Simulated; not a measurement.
# Li65O32 defect cell: nudged elastic band, part 2 of 2

The task, for Li65O32 defect cell: one run (nudged elastic band).

DFT PBE, scalar-relativistic, plane waves, PAW.

### 4 More of the same log: direct

The log, continued, cut to the lines that bear on the results:

```text
  atom  58  Li     0.00127709     0.00009241    -0.00078696
  atom  59  Li     0.00010803     0.00117148     0.00088755
  atom  60  Li     0.00045136    -0.00053452    -0.00086760
  atom  61  Li     0.00021048     0.00022278     0.00042890
  atom  62  Li     0.00000187    -0.00104835    -0.00072184
  atom  63  Li     0.00144279     0.00057280    -0.00182820
  atom  64  Li    -0.00104413    -0.00134609    -0.00174107
  atom  65  O     -0.00005291    -0.00335373    -0.00107111
[...]
--- Band table (eV) ---
[...]
this run last wrote the band of iteration 21 to <dir>
--- NEB band (5 images, 21 band iterations, 655 SCF iterations) ---
  forward barrier  = 0.481560 eV
  backward barrier = 0.481560 eV
  lagrangian_above_aufbau_ev (what the smearing adds, to first order; not taken off the barriers): saddle image +0.000000 eV, end points +0.000000 and +0.000000 eV
[...]
    - { symbol: O, position: [0.24923265659573882, -0.001220748189284305, 0.7498823236453397] }
    - { symbol: O, position: [0.5028368631663709, 0.24746445734779796, 0.7547544418400536] }
    - { symbol: O, position: [0.7505455215839004, 0.4978850171181283, 0.751624432180512] }
    - { symbol: O, position: [0.0006353002198966593, 0.7483261326979244, 0.2512729139926589] }
    - { symbol: O, position: [0.0005808655705968762, 0.497068295083388, 0.5012230210732458] }
    - { symbol: O, position: [0.25076348366235296, 0.7477633454502417, 0.5011496638250408] }
    - { symbol: O, position: [-0.0007935303663963054, 0.24827792223454087, 0.7527262143053121] }
    - { symbol: O, position: [0.25070844772743994, 0.4970924031064865, 0.751346108290146] }
    - { symbol: O, position: [0.5006735021958479, 0.7483334946794495, 0.7512688092617136] }
    - { symbol: O, position: [0.0005161969499606516, 0.7477671626401193, 0.7514108203938519] }
    - { symbol: Li, position: [0.7032322562691923, 0.19114492645903175, 0.20349860115723342] }
```

Wall time 14 min (4 threads of Intel Xeon Platinum 8259CL at 2.50GHz (Skylake/Cascade Lake), shared host); peak memory 2 GiB.

### 5 Images and barrier

Images 0 and 4 are the ends. Energies count from image 0; the path length is the program's own measure over all atoms.

```
image  path (Å)  energy (eV)  Li97 x y z (Å)  band force (eV/Å)
    0     0.000       0.0000  6.94 2.31 2.31                  -
   1*     1.535       0.4816  6.51 1.77 1.88              0.011
    2     3.069       0.0006  5.87 1.07 1.26              0.016
    3     4.604       0.4815  5.17 0.43 1.89              0.012
    4     6.134       0.0000  4.63 0.00 2.31                  -
```

The star marks the climbing image.

image, energy (eV) and a bar:
```
        0      0.000 
        1      0.482 ##############################
        2      0.001 
        3      0.482 ##############################
        4      0.000
```

How the highest energy settled:

```
iteration  highest image above image 0 (eV)  largest band force (eV/Å)
        1                            2.6334                      1.724
        3                            1.7892                      0.809
        5                            1.6383                      0.333
        7                            1.3533                      0.471
        9                            0.9839                      0.372
       11                            0.7289                      0.541
       13                            0.5402                      0.904
       15                            0.4974                      0.363
       17                            0.4835                      0.103
       19                            0.4817                      0.078
       21                            0.4816                      0.016
```

Positions (Å) of image 1:

```xyz
97
Lattice="9.252 0.000 0.000 0.000 9.252 0.000 0.000 0.000 9.252" Properties=species:S:1:pos:R:3 pbc="T T T" image=1 dE=0.4816
Li    5.070    1.770    0.451
Li    8.143    3.493    1.158
Li    8.156    1.125    3.537
Li    1.164    1.145    1.168
Li    3.434    3.493    1.178
Li    5.789    6.003    1.169
Li    8.099    8.046    1.185
Li    3.460    1.140    3.497
Li    5.779    3.494    3.522
Li    8.108    5.781    3.488
Li    5.788    1.145    5.796
Li    8.105    3.455    5.796
Li    8.117    1.140    8.093
Li    1.163    5.772    1.168
Li    3.477    8.047    1.152
Li    1.163    3.455    3.485
Li    3.471    5.784    3.486
Li    5.805    8.049    3.479
Li    1.162    1.135    5.794
Li    3.473    3.455    5.793
Li    5.788    5.772    5.794
Li    8.108    8.070    5.798
Li    3.420    1.124    8.053
Li    5.798    3.493    8.066
Li    8.106    5.784    8.103
Li    1.166    8.070    3.488
Li    1.162    5.766    5.794
Li    3.469    8.070    5.791
Li    1.161    3.455    8.105
Li    3.469    5.780    8.101
Li    5.773    8.046    8.109
Li    1.159    8.070    8.101
Li    8.113    3.476    3.494
Li    1.162    5.764    3.484
Li    1.163    3.456    5.795
Li    3.470    3.475    3.486
Li    5.789    5.778    3.487
Li    8.121    8.085    3.501
Li    1.168    1.130    3.490
Li    5.789    3.462    5.794
Li    8.104    5.765    5.794
Li    1.163    8.077    5.795
Li    8.107    3.475    8.102
Li    1.163    5.765    8.105
Li    1.162    3.462    1.169
Li    3.473    8.081    3.484
Li    5.741    1.049    3.617
Li    3.472    5.764    5.795
Li    5.789    8.071    5.794
Li    8.110    1.130    5.801
Li    3.463    3.476    8.095
Li    5.788    5.776    8.102
Li    8.105    8.081    8.105
Li    1.156    1.130    8.098
Li    5.788    3.777    1.169
Li    8.107    5.776    1.169
Li    1.162    8.071    1.169
Li    3.466    1.130    5.789
Li    3.456    8.084    8.088
Li    5.836    1.047    7.974
Li    3.471    5.777    1.168
Li    5.788    8.396    1.169
Li    8.237    1.046    1.122
Li    3.342    1.047    1.217
O     4.571    0.039   -0.048
O     6.879    2.317    0.077
O     7.005    0.038    2.385
O     0.022   -0.015   -0.001
O     2.351    2.290    0.033
O     4.622    4.633    0.001
O     6.948    6.973    0.009
O     2.303   -0.015    2.338
O     4.698    2.317    2.259
O     6.955    4.633    2.335
O     4.620   -0.015    4.653
O     6.925    2.290    4.606
O     6.958   -0.015    6.935
O     0.003    4.606    0.013
O     2.319    6.924    0.012
O    -0.026    2.290    2.305
O     2.322    4.606    2.324
O     4.629    6.973    2.328
O     0.019   -0.011    4.651
O     2.332    2.297    4.625
O     4.633    4.606    4.635
O     6.945    6.924    4.638
O     2.306   -0.011    6.938
O     4.652    2.290    6.983
O     6.944    4.606    6.954
O     0.006    6.924    2.325
O     0.005    4.599    4.637
O     2.320    6.918    4.637
O    -0.007    2.297    6.964
O     2.320    4.599    6.952
O     4.632    6.924    6.951
O     0.005    6.918    6.952
Li    6.506    1.768    1.883
```

### 6 Summary of results

What follows sums up all 2 parts.

| quantity | value |
| --- | --- |
| barrier forwards | 0.482 eV |
| barrier backwards | 0.482 eV |
| second end relative to first | 0.000 eV |
| highest image | 1 of 0 to 4, climbing |
| band iterations | 21 |
| lowest curvatures at the top | -0.55 and 0.84 eV/Å² |

In words: Along this path the system climbs 0.48 eV from the first end (19 kT at 300 K). The two ends lie within 1 meV of each other. Image 2 sits in a dip between two rises: the path passes through another minimum, and each half would need a band of its own.
